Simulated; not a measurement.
# TaSn2: one candidate structure

Where does TaSn2 go from the start given, AlB2 type (P6/mmm, No. 191)?

Program: an electronic-structure code. Level of theory: DFT PBE, scalar-relativistic, plane waves, PAW. These are calculated values, not measurements.

## Step 1: The system as given

The structure is hexagonal, space group P6/mmm (No. 191). Conventional cell: a = 4.092 Å, b = 4.092 Å, c = 4.419 Å, α = 90.00°, β = 90.00°, γ = 120.00°. Ta (site symmetry 6/mmm) is surrounded by 12 Sn at 3.23 Å. Sn (site symmetry -6m2) has 3 Sn at 2.36 Å as nearest neighbours.

Structure file:

```cif
data_structure
_symmetry_space_group_name_H-M 'P6/mmm'
_symmetry_Int_Tables_number 191
_cell_length_a 4.0923
_cell_length_b 4.0923
_cell_length_c 4.4186
_cell_angle_alpha 90.000
_cell_angle_beta 90.000
_cell_angle_gamma 120.000
_cell_volume 64.08
loop_
_atom_site_label
_atom_site_type_symbol
_atom_site_symmetry_multiplicity
_atom_site_Wyckoff_symbol
_atom_site_fract_x
_atom_site_fract_y
_atom_site_fract_z
_atom_site_occupancy
Ta1 Ta 1 a 0.00000 0.00000 0.00000 1
Sn1 Sn 2 d 0.33333 0.66667 0.50000 1
```

This is candidate A: AlB2 type (P6/mmm, No. 191).

## Step 2: Probe: one point at the start (candidate A)

input.yaml

```yaml
crystal:
  lattice:
    - [4.0922883632, 0.0, 0.0]
    - [-2.0461441816, 3.5440256822, 0.0]
    - [0.0, 0.0, 4.4185837809]
  atoms:
    - { symbol: Ta, position: [0.0, 0.0, 0.0] }
    - { symbol: Sn, position: [0.3333333333, 0.6666666667, 0.5] }
    - { symbol: Sn, position: [0.6666666667, 0.3333333333, 0.5] }
basis:
  ecutwfc: 420
kpoints:
  mp_grid: { grid: [6, 6, 4] }
hamiltonian:
  xc: pbe
scf:
  occupations: { method: gaussian, width: 0.1 }
  lower_state_search: "off"
output:
  forces: true
  stress: true
  eigenvalues: true
```

Started as:

```
> dft run input.yaml --threads 1 --pin off --max-ram 2560MiB --backend cpu --events-out ev --progress --plain --runs-dir out
```

The log of the run, cut to the lines that bear on the results:

```text
Warning: RAYON_NUM_THREADS=1 ignored (pool sized by the plan → 1); use --threads N
[...]
Pseudopotentials: kind: paw
Pseudopotential: Ta, paw, valence charge 13, recommended cutoff 420 eV (normal), Ta.paw
Pseudopotential: Sn, paw, valence charge 14, recommended cutoff 420 eV (normal), Sn.paw
Functional definition: PBE
[...]
Crystal: 3 atoms, lattice volume = 64.083 Å³
Basis set: ecut = 420 eV, 1215 PW (Γ), exchange–correlation on 60×60×60 points (8 copies of the dense FFT grid, shifted against one another)
Bands: 25, of which v1, the nominal top of the filled ones, is band 21 counted from 1 (20 counted from 0)
Symmetry: 24 space group operations
Space group: P6/mmm (ITA 191), of the structure as read, at distance tolerance 4.0e-5 Å
[...]
SCF iter   6: F=-21973.480160 eV  HF=-21973.480160 eV  |F-HF|=3.85e-8  |Δ(HF+E_count)|=   7.04e-8  Δρ=1.10e-5  dr2=9.77e-8  ethr=2.44e-10  ⟨swp⟩=7.2  Hψ=2625  notcnv=0
[...]
SCF converged after 6 iterations
Free energy (F): -21973.480160 eV
[...]
E sigma→0 (E₀):  -21973.466338 eV
Entropy (-TS):   -0.027644 eV (-9.215 meV/atom)
Fermi energy:    15.755847 eV
[...]
--- Forces (eV/Å), atoms counted from 1 ---
  atom   1  Ta     0.00000000    -0.00000000     0.00000000
  atom   2  Sn     0.00000000    -0.00000000     0.00000000
  atom   3  Sn     0.00000000     0.00000000     0.00000000
[...]
--- Stress (GPa, compression-positive) ---
       50.502043       0.000000       0.000000
       -0.000000      50.502043       0.000000
        0.000000       0.000000      -7.155510
  P = ⅓ Tr σ = 31.2829 GPa (312.829 kbar)
--- Band table (eV; the first three rows and the last of 21) ---
[... band rows left out ...]
[...]
```

It took 1.9 s on 1 thread of Intel Xeon Platinum 8488C (Sapphire Rapids), shared host; peak memory 0.38 GiB.

From the probe: pressure 31.3 GPa, largest force 0.00 eV/Å, gap on this mesh none (metal). With stress or forces this large, a rough relaxation on a coarse mesh goes ahead of the careful one.

## Step 3: Rough relaxation on the coarse mesh (candidate A)

input.yaml: that of step 2 with these lines changed.

```diff
@@ -22 +22,6 @@
   eigenvalues: true
+relax:
+  adjacent_minimum: "off"
+  f_tol: 0.04
+  max_steps: 70
+  cell: { stress_tol: 0.4 }
```

Started as:

```
> dft run input.yaml --threads 1 --pin off --max-ram 2560MiB --backend cpu --events-out ev --progress --plain --runs-dir out
```

The log of the run:

```text
Warning: RAYON_NUM_THREADS=1 ignored (pool sized by the plan → 1); use --threads N
Engine: dft, x86_64-unknown-linux-gnu
[... 4 set-up lines as earlier in the session ...]
  parameter kappa = 0.804
  parameter beta = 0.06672455060314922
  exchange = pbe_x(kappa = kappa, mu = beta*pi^2/3)
  correlation = pbe_c(beta = beta)
Crystal: 3 atoms, lattice volume = 64.083 Å³
Basis set: ecut = 420 eV, 1215 PW (Γ), exchange–correlation on 60×60×60 points (8 copies of the dense FFT grid, shifted against one another)
Bands: 25, of which v1, the nominal top of the filled ones, is band 21 counted from 1 (20 counted from 0)
[... 2 set-up lines as earlier in the session ...]
k-points: 21 of 144
Non-local potential: Ta, projectors of the file, l = 0: 3, l = 1: 2, l = 2: 2, l = 3: 1
Non-local potential: Sn, projectors of the file, l = 0: 2, l = 1: 2, l = 2: 2, l = 3: 2
PAW form: soft (Blöchl's): semilocal exchange-correlation on the pseudo side does not see the compensation charge
PAW one-centre angular grid: Ta, 590 points (default); XC on 64 Gauss nodes
PAW one-centre angular grid: Sn, 590 points (default); XC on 64 Gauss nodes
Initial density: superposition of atomic densities (neutral atoms: chi_scale 0, normalization atom), corrected by the library's trained network
Initial wavefunctions: pseudopotential atomic-orbital guess
Functional: x = pbe(κ = 0.804, μ = 0.2195149727645171), c = pbe(β = 0.06672455060314922)
SCF iter   1: F=—  HF=-21973.483190 eV  |F-HF|=—  |Δ(HF+E_count)|=         —  Δρ=4.28e-3  dr2=2.18e-2  ethr=1.77e-3  ⟨swp⟩=6.0  Hψ=2507  notcnv=0
preconditioner: auto → Kerker (q_TF=auto, 2.533 Å⁻¹)  [metal: Δε(μ)=0.035 eV  Ē_g=17.170 eV  σ=0.100 eV  W_gap=0.20  n_scr=20 (ndim 8)  ℏωp=26.6 eV  f_vac=0.000  D(μ)=5.60/eV (n_scr^D=70)]
SCF iter   2: F=—  HF=-21973.480753 eV  |F-HF|=—  |Δ(HF+E_count)|=   2.44e-3  Δρ=2.28e-3  dr2=4.33e-3  ethr=5.33e-5  ⟨swp⟩=1.3  Hψ=702  notcnv=0
SCF iter   3: F=—  HF=-21973.480241 eV  |F-HF|=—  |Δ(HF+E_count)|=   5.12e-4  Δρ=7.89e-4  dr2=5.68e-4  ethr=1.06e-5  ⟨swp⟩=1.7  Hψ=541  notcnv=0
SCF iter   4: F=—  HF=-21973.480158 eV  |F-HF|=—  |Δ(HF+E_count)|=   8.28e-5  Δρ=1.78e-4  dr2=1.94e-5  ethr=1.39e-6  ⟨swp⟩=2.0  Hψ=649  notcnv=0  defer=2
SCF iter   5: F=—  HF=-21973.480160 eV  |F-HF|=—  |Δ(HF+E_count)|=   2.01e-6  Δρ=4.26e-5  dr2=1.09e-6  ethr=4.73e-8  ⟨swp⟩=2.1  Hψ=694  notcnv=0  defer=1
SCF iter   6: F=-21973.480160 eV  HF=-21973.480160 eV  |F-HF|=3.86e-8  |Δ(HF+E_count)|=   7.01e-8  Δρ=1.10e-5  dr2=9.79e-8  ethr=2.44e-10  ⟨swp⟩=7.2  Hψ=2622  notcnv=0
SCF 1 converged in 6 iterations: F = -21973.480160 eV  dr2 = 9.79e-8
relax step   1: F+E_penalty+E_count = -21973.48016004 eV  Δ(F+E_penalty+E_count) = +0.000e0 eV  max|allowed force component| = 2.776e-17 eV/Å  Δτ_max = 0.0000 Å  P = +31.283 GPa  Ω = 64.083 Å³  (6 SCF iters, dr2 threshold 1.00e-7 eV, accepted)
Crystal: 3 atoms, lattice volume = 69.706 Å³
Basis set: ecut = 420 eV, 1341 PW (Γ), exchange–correlation on 60×60×60 points (8 copies of the dense FFT grid, shifted against one another)
Initial density: handed on by an earlier stage of this run
Initial wavefunctions: those handed on with the density
iter 1 solved again at ethr=3.57e-4 eV; its pass at ethr=3.10e-3 eV (dr2=1.46e-1 eV) is discarded
SCF iter   1: F=—  HF=-21975.092930 eV  |F-HF|=—  |Δ(HF+E_count)|=         —  Δρ=1.07e-2  dr2=1.45e-1  ethr=3.57e-4  ⟨swp⟩=1.0  Hψ=3243  notcnv=0
preconditioner: auto → Kerker (q_TF=auto, 2.497 Å⁻¹)  [metal: Δε(μ)=0.028 eV  Ē_g=16.784 eV  σ=0.100 eV  W_gap=0.16  n_scr=20 (ndim 8)  ℏωp=25.5 eV  f_vac=0.000  D(μ)=5.22/eV (n_scr^D=70)]
SCF iter   2: F=—  HF=-21975.069621 eV  |F-HF|=—  |Δ(HF+E_count)|=   2.33e-2  Δρ=4.67e-3  dr2=1.53e-2  ethr=3.53e-4  ⟨swp⟩=2.0  Hψ=635  notcnv=0
SCF iter   3: F=—  HF=-21975.067804 eV  |F-HF|=—  |Δ(HF+E_count)|=   1.82e-3  Δρ=1.62e-3  dr2=1.13e-3  ethr=3.73e-5  ⟨swp⟩=2.0  Hψ=601  notcnv=0
SCF iter   4: F=—  HF=-21975.067861 eV  |F-HF|=—  |Δ(HF+E_count)|=   5.72e-5  Δρ=2.53e-4  dr2=3.02e-5  ethr=2.76e-6  ⟨swp⟩=2.7  Hψ=871  notcnv=0
SCF iter   5: F=—  HF=-21975.067882 eV  |F-HF|=—  |Δ(HF+E_count)|=   2.10e-5  Δρ=6.14e-5  dr2=3.01e-6  ethr=7.36e-8  ⟨swp⟩=2.8  Hψ=943  notcnv=0
SCF iter   6: F=—  HF=-21975.067883 eV  |F-HF|=—  |Δ(HF+E_count)|=   5.77e-7  Δρ=1.81e-5  dr2=3.37e-7  ethr=7.32e-10  ⟨swp⟩=7.0  Hψ=2376  notcnv=0
SCF iter   7: F=-21975.067883 eV  HF=-21975.067883 eV  |F-HF|=7.87e-9  |Δ(HF+E_count)|=   3.73e-9  Δρ=5.32e-6  dr2=2.25e-8  ethr=7.32e-10  ⟨swp⟩=4.1  Hψ=1627  notcnv=0
SCF 2 converged in 7 iterations: F = -21975.067883 eV  dr2 = 2.25e-8
relax step   2: F+E_penalty+E_count = -21975.06788283 eV  Δ(F+E_penalty+E_count) = -1.588e0 eV  max|allowed force component| = 1.850e-17 eV/Å  Δτ_max = 0.0000 Å  P = +14.690 GPa  Ω = 69.706 Å³  energy of the carried Pulay correction = -3.054e-3 eV  (7 SCF iters, dr2 threshold 3.00e-7 eV, accepted)
Crystal: 3 atoms, lattice volume = 72.122 Å³
Basis set: ecut = 420 eV, 1411 PW (Γ), exchange–correlation on 60×60×60 points (8 copies of the dense FFT grid, shifted against one another)
iter 1 solved again at ethr=1.15e-4 eV; its pass at ethr=3.10e-3 eV (dr2=4.72e-2 eV) is discarded
SCF iter   1: F=—  HF=-21976.179713 eV  |F-HF|=—  |Δ(HF+E_count)|=         —  Δρ=6.71e-3  dr2=4.61e-2  ethr=1.15e-4  ⟨swp⟩=1.1  Hψ=3303  notcnv=0
preconditioner: auto → Kerker (q_TF=auto, 2.483 Å⁻¹)  [metal: Δε(μ)=0.042 eV  Ē_g=16.368 eV  σ=0.100 eV  W_gap=0.23  n_scr=20 (ndim 8)  ℏωp=25.1 eV  f_vac=0.000  D(μ)=5.44/eV (n_scr^D=70)]
SCF iter   2: F=—  HF=-21976.174098 eV  |F-HF|=—  |Δ(HF+E_count)|=   5.62e-3  Δρ=3.35e-3  dr2=5.96e-3  ethr=1.13e-4  ⟨swp⟩=1.9  Hψ=576  notcnv=0
SCF iter   3: F=—  HF=-21976.174307 eV  |F-HF|=—  |Δ(HF+E_count)|=   2.09e-4  Δρ=1.38e-3  dr2=9.94e-4  ethr=1.45e-5  ⟨swp⟩=1.1  Hψ=528  notcnv=0
SCF iter   4: F=—  HF=-21976.174472 eV  |F-HF|=—  |Δ(HF+E_count)|=   1.66e-4  Δρ=1.86e-4  dr2=3.69e-5  ethr=2.42e-6  ⟨swp⟩=2.5  Hψ=916  notcnv=0
SCF iter   5: F=—  HF=-21976.174481 eV  |F-HF|=—  |Δ(HF+E_count)|=   8.72e-6  Δρ=4.37e-5  dr2=1.69e-6  ethr=9.00e-8  ⟨swp⟩=2.5  Hψ=821  notcnv=0
SCF iter   6: F=-21976.174481 eV  HF=-21976.174481 eV  |F-HF|=5.82e-8  |Δ(HF+E_count)|=   2.16e-7  Δρ=1.15e-5  dr2=1.30e-7  ethr=7.32e-10  ⟨swp⟩=6.8  Hψ=2350  notcnv=0
SCF 3 converged in 6 iterations: F = -21976.174481 eV  dr2 = 1.30e-7
relax step   3: F+E_penalty+E_count = -21976.17448089 eV  Δ(F+E_penalty+E_count) = -1.107e0 eV  max|allowed force component| = 6.168e-18 eV/Å  Δτ_max = 0.0000 Å  P = +6.421 GPa  Ω = 72.122 Å³  energy of the carried Pulay correction = -4.422e-3 eV  (6 SCF iters, dr2 threshold 3.00e-7 eV, accepted)
[... from here on, the SCF cycles and remarks between the steps are left out ...]
relax step   4: F+E_penalty+E_count = -21976.83374128 eV  Δ(F+E_penalty+E_count) = -6.593e-1 eV  max|allowed force component| = 1.480e-16 eV/Å  Δτ_max = 0.0000 Å  P = +2.849 GPa  Ω = 72.337 Å³  energy of the carried Pulay correction = -4.674e-3 eV  (6 SCF iters, dr2 threshold 3.00e-7 eV, accepted)
relax step   5: F+E_penalty+E_count = -21977.34499009 eV  Δ(F+E_penalty+E_count) = -5.112e-1 eV  max|allowed force component| = 7.093e-17 eV/Å  Δτ_max = 0.0000 Å  P = +1.382 GPa  Ω = 71.339 Å³  energy of the carried Pulay correction = -4.317e-3 eV  (6 SCF iters, dr2 threshold 3.00e-7 eV, accepted)
relax step   6: F+E_penalty+E_count = -21977.80817592 eV  Δ(F+E_penalty+E_count) = -4.632e-1 eV  max|allowed force component| = 2.128e-16 eV/Å  Δτ_max = 0.0000 Å  P = +0.400 GPa  Ω = 69.623 Å³  energy of the carried Pulay correction = -3.583e-3 eV  (6 SCF iters, dr2 threshold 3.00e-7 eV, accepted)
relax step   7: F+E_penalty+E_count = -21978.42333815 eV  Δ(F+E_penalty+E_count) = -6.152e-1 eV  max|allowed force component| = 1.480e-16 eV/Å  Δτ_max = 0.0000 Å  P = -0.457 GPa  Ω = 67.369 Å³  energy of the carried Pulay correction = -2.542e-3 eV  (6 SCF iters, dr2 threshold 3.00e-7 eV, accepted)
relax step   8: F+E_penalty+E_count = -21978.87927063 eV  Δ(F+E_penalty+E_count) = -4.559e-1 eV  max|allowed force component| = 1.110e-16 eV/Å  Δτ_max = 0.0000 Å  P = +0.900 GPa  Ω = 64.687 Å³  energy of the carried Pulay correction = -1.223e-3 eV  (6 SCF iters, dr2 threshold 3.00e-7 eV, accepted)
relax step   9: F+E_penalty+E_count = -21978.95946613 eV  Δ(F+E_penalty+E_count) = -8.020e-2 eV  max|allowed force component| = 6.168e-17 eV/Å  Δτ_max = 0.0000 Å  P = +5.019 GPa  Ω = 62.509 Å³  energy of the carried Pulay correction = -1.225e-4 eV  (7 SCF iters, dr2 threshold 3.00e-7 eV, accepted)
relax step  10: F+E_penalty+E_count = -21978.98502874 eV  Δ(F+E_penalty+E_count) = -2.556e-2 eV  max|allowed force component| = 4.934e-17 eV/Å  Δτ_max = 0.0000 Å  P = -2.221 GPa  Ω = 66.121 Å³  energy of the carried Pulay correction = -2.127e-3 eV  (6 SCF iters, dr2 threshold 3.00e-7 eV, accepted)
relax step  11: F+E_penalty+E_count = -21978.99966678 eV  Δ(F+E_penalty+E_count) = -1.464e-2 eV  max|allowed force component| = 7.093e-17 eV/Å  Δτ_max = 0.0000 Å  P = -0.061 GPa  Ω = 64.921 Å³  energy of the carried Pulay correction = -1.453e-3 eV  (6 SCF iters, dr2 threshold 3.00e-7 eV, accepted)
relax step  12: F+E_penalty+E_count = -21979.07735906 eV  Δ(F+E_penalty+E_count) = -7.769e-2 eV  max|allowed force component| = 8.018e-17 eV/Å  Δτ_max = 0.0000 Å  P = +1.590 GPa  Ω = 64.921 Å³  stress off target by 2.37e0 GPa  SCF on the basis re-selected at this cell (its energy is not comparable with the rows above)  (6 SCF iters)
relax step  13: F+E_penalty+E_count = -21979.08802065 eV  Δ(F+E_penalty+E_count) = -1.066e-2 eV  max|allowed force component| = 1.912e-16 eV/Å  Δτ_max = 0.0000 Å  P = +0.404 GPa  Ω = 65.814 Å³  energy of the carried Pulay correction = -3.249e-4 eV  (6 SCF iters, dr2 threshold 3.00e-7 eV, accepted)
relax step  14: F+E_penalty+E_count = -21979.08866651 eV  Δ(F+E_penalty+E_count) = -6.459e-4 eV  max|allowed force component| = 2.190e-16 eV/Å  Δτ_max = 0.0000 Å  P = +0.008 GPa  Ω = 66.132 Å³  energy of the carried Pulay correction = -4.437e-4 eV  (6 SCF iters, dr2 threshold 3.00e-7 eV, accepted)
iter 1 solved again at ethr=3.38e-8 eV; its pass at ethr=3.10e-3 eV (dr2=1.39e-5 eV) is discarded
SCF iter   1: F=—  HF=-21979.089123 eV  |F-HF|=—  |Δ(HF+E_count)|=         —  Δρ=1.24e-4  dr2=2.96e-7  ethr=3.38e-8  ⟨swp⟩=3.7  Hψ=3892  notcnv=0
preconditioner: auto → none  [insulator: Δε(μ)=0.106 eV  Ē_g=16.659 eV  σ=0.100 eV  W_gap=0.53  n_scr=14 (ndim 8)  ℏωp=26.2 eV  f_vac=0.000  D(μ)=2.17/eV (n_scr^D=8)  ε∞_Penn≈3.5]
SCF iter   2: F=—  HF=-21979.089153 eV  |F-HF|=—  |Δ(HF+E_count)|=   2.96e-5  Δρ=6.19e-5  dr2=7.18e-8  ethr=7.23e-10  ⟨swp⟩=2.5  Hψ=879  notcnv=0
SCF iter   3: F=—  HF=-21979.089160 eV  |F-HF|=—  |Δ(HF+E_count)|=   7.85e-6  Δρ=4.67e-6  dr2=2.67e-9  ethr=1.75e-10  ⟨swp⟩=2.1  Hψ=635  notcnv=0
iter 4 did not close the SCF: its close was put off for the readings that it lacked (scf_convergence_deferred on its scf_iter line)
SCF iter   4: F=-21979.089160 eV  HF=-21979.089160 eV  |F-HF|=2.18e-10  |Δ(HF+E_count)|=   3.98e-8  Δρ=6.57e-7  dr2=2.77e-10  ethr=6.51e-12  ⟨swp⟩=2.0  Hψ=877  notcnv=0
iter 5 did not close the SCF: its close was put off for the readings that it lacked (scf_convergence_deferred on its scf_iter line)
SCF iter   5: F=-21979.089160 eV  HF=-21979.089160 eV  |F-HF|=1.46e-11  |Δ(HF+E_count)|=  3.64e-10  Δρ=2.04e-7  dr2=1.10e-11  ethr=1.00e-12  ⟨swp⟩=2.0  Hψ=568  notcnv=0
SCF iter   6: F=-21979.089160 eV  HF=-21979.089160 eV  |F-HF|=7.28e-12  |Δ(HF+E_count)|=  2.91e-11  Δρ=3.92e-8  dr2=1.24e-12  ethr=1.00e-12  ⟨swp⟩=2.0  Hψ=1238  notcnv=0
SCF 15 converged in 6 iterations: F = -21979.089160 eV  dr2 = 1.24e-12
relax step  15: F+E_penalty+E_count = -21979.08916046 eV  Δ(F+E_penalty+E_count) = -4.940e-4 eV  max|allowed force component| = 2.282e-16 eV/Å  Δτ_max = 0.0000 Å  P = +0.005 GPa  Ω = 66.132 Å³  stress off target by 1.41e-1 GPa  SCF on the basis re-selected at this cell (its energy is not comparable with the rows above)  (6 SCF iters)
basis re-selected at this cell: Δ(F+E_penalty+E_count) = -4.940e-4 eV, ΔP = -0.004 GPa vs the last step (what re-selecting the basis moved, of the pressure what is left beyond the Pulay correction that the steps carried, after the strain that the cell walked since its last selection, with what the two solves' SCF thresholds leave and, on support functions, any second-order correction that the steps lacked; it is no measure of the basis error at this ecutwfc). This SCF's stress stands 1.41e-1 GPa from its target on what of the cell is left free (relax.cell.stress_tol is 4.00e-1 GPa) and its largest allowed force component is 2.28e-16 eV/Å (relax.f_tol is 4.00e-2 eV/Å): within both
SCF converged after 6 iterations
Free energy (F): -21979.089160 eV
Harris-Foulkes:  -21979.089160 eV  (|F-HF|=7.28e-12)
Internal energy: -21979.078307 eV  (E = F + TS)
E sigma→0 (E₀):  -21979.083734 eV
Entropy (-TS):   -0.010854 eV (-3.618 meV/atom)
Fermi energy:    14.790658 eV
--- Per-component energies (eV) ---
  E_band       = -228.602483
  E_kinetic    = 739.466655
  E_local      = -2033.196511  (includes V_loc(G=0)·N_el)
  E_nonlocal   = -49.992595
  E_hartree    = 1168.896267
  E_xc         = -982.794175
  E_vxc        = -395.507458  (∫ρ·V_xc dr)
  E_paw        = -16671.586956  (= ΣΔE_a)
  E_vpaw       = -827.165264  (= ΣTr[D̂ρ^β])
  E_aug_tail   = 0.000160  (compensation charges beyond the density's cutoff)
  E_ewald      = -4149.871154
  E_smearing   = -0.010854  (= −TS)
  E_closure    = 0.000000  (closes the sum)
  Σ components = -21979.089160   (vs F -21979.089160, Δ=0.00e0)
--- Forces (eV/Å), atoms counted from 1 ---
  atom   1  Ta     0.00000000    -0.00000000     0.00000000
  atom   2  Sn    -0.00000000     0.00000000     0.00000000
  atom   3  Sn     0.00000000    -0.00000000     0.00000000
  max |Σ_I F_I| component: 9.25e-18 eV/Å
--- Stress (GPa, compression-positive) ---
       -0.063218       0.000000       0.000000
       -0.000000      -0.063218       0.000000
        0.000000       0.000000       0.141236
  P = ⅓ Tr σ = 0.0049 GPa (0.049 kbar)
--- Band table (eV; the first three rows and the last of 21) ---
  k-point 0: bands = ["-53.7031", "-20.2411", "-20.2411", "-19.7295", "-7.2643", "-7.0918", "-6.9743", "-6.9743", "-6.8490", "-6.8490", "-6.8351", "-6.8351", "-6.7523", "-6.7523", "2.8505", "9.1168", "10.2478", "10.2478", "11.8276", "13.9161", "13.9161", "17.0234", "17.3492", "17.3492", "17.9491"]
  k-point 1: bands = ["-53.6857", "-20.2080", "-20.2080", "-20.0382", "-7.0394", "-6.9685", "-6.9685", "-6.9468", "-6.9468", "-6.8396", "-6.8382", "-6.8382", "-6.8214", "-6.8214", "4.0386", "10.1915", "11.3895", "11.3895", "13.0846", "13.1981", "13.1981", "15.0761", "17.3508", "17.3508", "17.9067"]
  k-point 2: bands = ["-53.6683", "-20.3333", "-20.1747", "-20.1747", "-7.0534", "-7.0534", "-6.9512", "-6.9512", "-6.9124", "-6.9124", "-6.8182", "-6.8182", "-6.8134", "-6.5811", "6.9160", "8.5720", "12.4311", "12.4311", "13.6442", "13.7387", "14.2142", "14.2142", "14.5697", "14.5697", "18.5533"]
  k-point 20: bands = ["-53.6683", "-20.3328", "-20.1756", "-20.1756", "-7.0747", "-7.0745", "-6.9830", "-6.9830", "-6.9373", "-6.9373", "-6.8947", "-6.6801", "-6.6408", "-6.6408", "8.2902", "8.2902", "10.7137", "10.7137", "12.0322", "13.7404", "14.5599", "14.5599", "15.8835", "15.8835", "19.8574"]
--- Relaxed structure (13 steps of the walk, 13 accepted, 2 SCFs on fresh bases) ---
  F+E_penalty+E_count = -21979.08916046 eV   max|allowed force component| = 2.282e-16 eV/Å   (the final SCF, on the basis selected at the relaxed cell)
  cell:  # Å, volume = 66.1323 Å³
    - [5.0997717499092605, 2.2485228623757978e-33, 0.0]
    - [-2.5498858749546303, 4.4165318889236405, 0.0]
    - [0.0, 0.0, 2.9361734303579885]
  atoms:
    - { symbol: Ta, position: [8.979301998157601e-36, 2.00012437609716e-35, 0.0] }
    - { symbol: Sn, position: [0.3333333333333333, 0.6666666666666666, 0.49999999999999994] }
    - { symbol: Sn, position: [0.6666666666666666, 0.3333333333333333, 0.49999999999999994] }
```

It took 34 s on 1 thread of Intel Xeon Platinum 8488C (Sapphire Rapids), shared host; peak memory 0.4 GiB.

Relaxation path:

```
step  energy from step 1 (eV/cell)  largest force component (eV/Å)  pressure (GPa)  volume (Å³)
   1                        0.0000                          0.0000           31.28        64.08
   2                       -1.5877                          0.0000           14.69        69.71
   3                       -2.6943                          0.0000            6.42        72.12
   4                       -3.3536                          0.0000            2.85        72.34
   5                       -3.8648                          0.0000            1.38        71.34
   6                       -4.3280                          0.0000            0.40        69.62
   7                       -4.9432                          0.0000           -0.46        67.37
   8                       -5.3991                          0.0000            0.90        64.69
   9                       -5.4793                          0.0000            5.02        62.51
  10                       -5.5049                          0.0000           -2.22        66.12
  11                       -5.5195                          0.0000           -0.06        64.92
  12                       -5.5972                          0.0000            1.59        64.92
  13                       -5.6079                          0.0000            0.40        65.81
  14                       -5.6085                          0.0000            0.01        66.13
  15                       -5.6090                          0.0000            0.00        66.13
```

Step 1 is the start. Steps 12, 15 each repeat the geometry before them on a plane-wave basis chosen anew, so the energy can jump there without any move.

|  | before | after | change |
| --- | --- | --- | --- |
| a (Å) | 4.092 | 5.100 | +24.6 % |
| b (Å) | 4.092 | 5.100 | +24.6 % |
| c (Å) | 4.419 | 2.936 | -33.5 % |
| volume (Å³/atom) | 21.36 | 22.04 | +3.2 % |
| shortest distance (Å) | 2.363 | 2.936 | +24.3 % |
| space group (0.01 Å) | P6/mmm | P6/mmm | same |

Forces and stress were held to the start's 24 operations: a distortion of lower symmetry was not tested.

(Continued in part 2 of 3.)
